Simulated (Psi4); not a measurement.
**MP2/def2-TZVP (density fitting, core potential, density fitting for correlation, sweep point 3) run of InH3Cl− ([InClH3]-)**

What is the vertical singlet–triplet gap of InH3Cl− ([InClH3]-) at MP2/def2-TZVP (density fitting, core potential, density fitting for correlation, sweep point 3)? 

Program for the calculation: Psi4 1.11.

### Step 1. The system as given

The species is InH3Cl− (5 atoms), meant as a singlet with charge -1. As SMILES, `[H][In-]([H])([H])[Cl]`. The shape comes from GFN2-xTB, which is rough for such elements, and wasn't checked as a minimum.

Bond lengths: In1–Cl2 2.339 Å, In1–H3 1.697 Å, In1–H4 1.696 Å, In1–H5 1.697 Å. Angles: Cl2–In1–H3 106.6°, Cl2–In1–H4 106.7°, Cl2–In1–H5 106.7°, H3–In1–H4 111.9°, H3–In1–H5 112.2°, H4–In1–H5 112.2°.

### Step 2. A single-point energy at MP2/def2-TZVP (density fitting, core potential, density fitting for correlation, sweep point 3)

clh3in.in

```
memory 1600 MB

molecule {
  -1 1
  In    -0.002150     0.000620    -0.175700
  Cl     0.012800    -0.020350     2.163640
  H      1.620790     0.013380    -0.670930
  H     -0.818090     1.410990    -0.645940
  H     -0.813350    -1.404640    -0.671060
  units angstrom
  symmetry c1
}

set {
  basis           def2-TZVP
  puream          true
  scf_type        df
  num_frozen_docc 9
}

energy('mp2')
```

Started as:

```sh
$ psi4 clh3in.in clh3in.out -n 1
```

clh3in.out:

```text
[...]
    !!!  WARNING: ECP capability is in beta. Please check occupations closely.  !!!
[...]
  Running in c1 symmetry.
[...]
  Nuclear repulsion =  109.245162222774425
[...]
  Multiplicity = 1
[...]
  Nalpha       = 21
  Nbeta        = 21
[...]
    Number of basis functions: 105
[...]
   @DF-RHF iter   1:  -650.43827579157039   -1.29209e+00   4.13823e-03 ADIIS/DIIS
[...]
   @DF-RHF iter  10:  -650.52662209258381   -1.50067e-11   6.92673e-09 DIIS
[...]
    Orbital Energies [Eh]
    ---------------------
    Doubly Occupied:
       1A   -104.596648     2A    -10.326725     3A     -7.793437
       4A     -7.792736     5A     -7.792736     6A     -5.164919
       7A     -3.423118     8A     -3.419906     9A     -3.419890
      10A     -0.875247    11A     -0.814305    12A     -0.814254
      13A     -0.804312    14A     -0.804275    15A     -0.794091
      16A     -0.392467    17A     -0.264476    18A     -0.264398
      19A     -0.257100    20A     -0.199498    21A     -0.199109
[...]
  @DF-RHF Final Energy:  -650.52662209258381
   => Energetics <=
    Nuclear Repulsion Energy =            109.2451622227744252
    One-Electron Energy =               -1199.1162751238089186
    Two-Electron Energy =                 439.3444908084506437
    Total Energy =                       -650.5266220925836933
[...]
 Multipole Moments:
 ------------------------------------------------------------------------------------
     Multipole            Electronic (a.u.)      Nuclear  (a.u.)        Total (a.u.)
 ------------------------------------------------------------------------------------
 L = 1.  Multiply by 2.5417464519 to convert [e a0] to [Debye]
 Dipole X            :         -0.2163966            0.2095658           -0.0068308
 Dipole Y            :          0.2778809           -0.2774338            0.0004470
 Dipole Z            :        -32.0961656           31.6841329           -0.4120327
 Magnitude           :                                                    0.4120895
[...]
```

It took 2.8 s on 1 thread of Intel Xeon Platinum 8375C at 2.90GHz (Ice Lake), shared host; peak memory 0.23 GiB.

### Step 3. The triplet at the same level

input.inp

```
memory 1600 mb

molecule geom {
  -1 3
  In    -0.002150     0.000620    -0.175700
  Cl     0.012800    -0.020350     2.163640
  H      1.620790     0.013380    -0.670930
  H     -0.818090     1.410990    -0.645940
  H     -0.813350    -1.404640    -0.671060
  units angstrom
  symmetry c1
}

set reference uhf
set puream true
set scf_type df
set num_frozen_docc 9
set maxiter 150

result, w = energy('mp2/def2-TZVP', return_wfn=True)
```

Started as:

```sh
$ psi4 -i input.inp -o input.out -n 1
```

input.out:

```text
[...]
    !!!  WARNING: ECP capability is in beta. Please check occupations closely.  !!!
[...]
  Running in c1 symmetry.
[...]
  Nuclear repulsion =  109.245162222774425
[...]
  Multiplicity = 3
[...]
  Nalpha       = 22
  Nbeta        = 20
[...]
    Number of basis functions: 105
[...]
   @DF-UHF iter   1:  -650.14787980717392   -1.00170e+00   4.59420e-03 DIIS/ADIIS
[...]
   @DF-UHF iter  23:  -650.31115009920757   -7.25322e-11   8.76669e-09 DIIS
[...]
   @S^2 Observed:                2.012064893E+00
[...]
    Orbital Energies [Eh]
    ---------------------
    Alpha Occupied:
       1A   -104.631416     2A    -10.361596     3A     -7.828510
       4A     -7.827274     5A     -7.826489     6A     -5.242464
       7A     -3.506710     8A     -3.495520     9A     -3.493025
      10A     -0.928249    11A     -0.906223    12A     -0.889174
      13A     -0.882600    14A     -0.877169    15A     -0.854924
      16A     -0.542462    17A     -0.376043    18A     -0.301666
      19A     -0.301297    20A     -0.278699    21A     -0.246777
      22A      0.051680
    Alpha Virtual:
      23A      0.203317    24A      0.210529    25A      0.289783
[...]
  @DF-UHF Final Energy:  -650.31115009920757
   => Energetics <=
    Nuclear Repulsion Energy =            109.2451622227744252
    One-Electron Energy =               -1196.6061260092608336
    Two-Electron Energy =                 437.0498136872786858
    Total Energy =                       -650.3111500992076799
  UHF NO Occupations:
  HONO-2 :   20  A 1.9953224
  HONO-1 :   21  A 1.0000000
[...]
 Multipole Moments:
 ------------------------------------------------------------------------------------
     Multipole            Electronic (a.u.)      Nuclear  (a.u.)        Total (a.u.)
 ------------------------------------------------------------------------------------
 L = 1.  Multiply by 2.5417464519 to convert [e a0] to [Debye]
 Dipole X            :          0.7325649            0.2095658            0.9421307
 Dipole Y            :          0.2760555           -0.2774338           -0.0013783
 Dipole Z            :        -30.7597998           31.6841329            0.9243331
 Magnitude           :                                                    1.3198499
[...]
```

It took 3.6 s on 1 thread of Intel Xeon Platinum 8375C at 2.90GHz (Ice Lake), shared host; peak memory 0.23 GiB.

### Step 4. Results

Level: MP2/def2-TZVP (density fitting, core potential, density fitting for correlation, sweep point 3), 9 core orbitals frozen.

| quantity | value |
| --- | --- |
| singlet: total energy | -651.03013 Eh |
| singlet: HOMO energy (Hartree–Fock orbitals) | -5.42 eV |
| singlet: LUMO energy (Hartree–Fock orbitals) | 5.86 eV |
| singlet: HOMO–LUMO gap (to an unbound level, set by the basis) | 11.28 eV |
| singlet: correlation energy (9 core orbitals frozen) | -503.5 mEh |
| triplet: total energy | -650.80760 Eh |
| triplet: HOMO energy (Hartree–Fock orbitals) (highest over α and β) | 1.41 eV |
| triplet: correlation energy (9 core orbitals frozen) | -496.5 mEh |
| triplet: ⟨S²⟩ of the reference determinant | 2.012 |
| vertical energy of the triplet above the singlet | 6.055 eV |

At this shape the triplet lies 6.06 eV (584 kJ/mol) above the singlet. For an anion a state so high probably lies above electron detachment. The HOMO (triplet) lies at positive energy, 1.41 eV: the electron is unbound at this level or held by a compact basis; values depend on the basis.
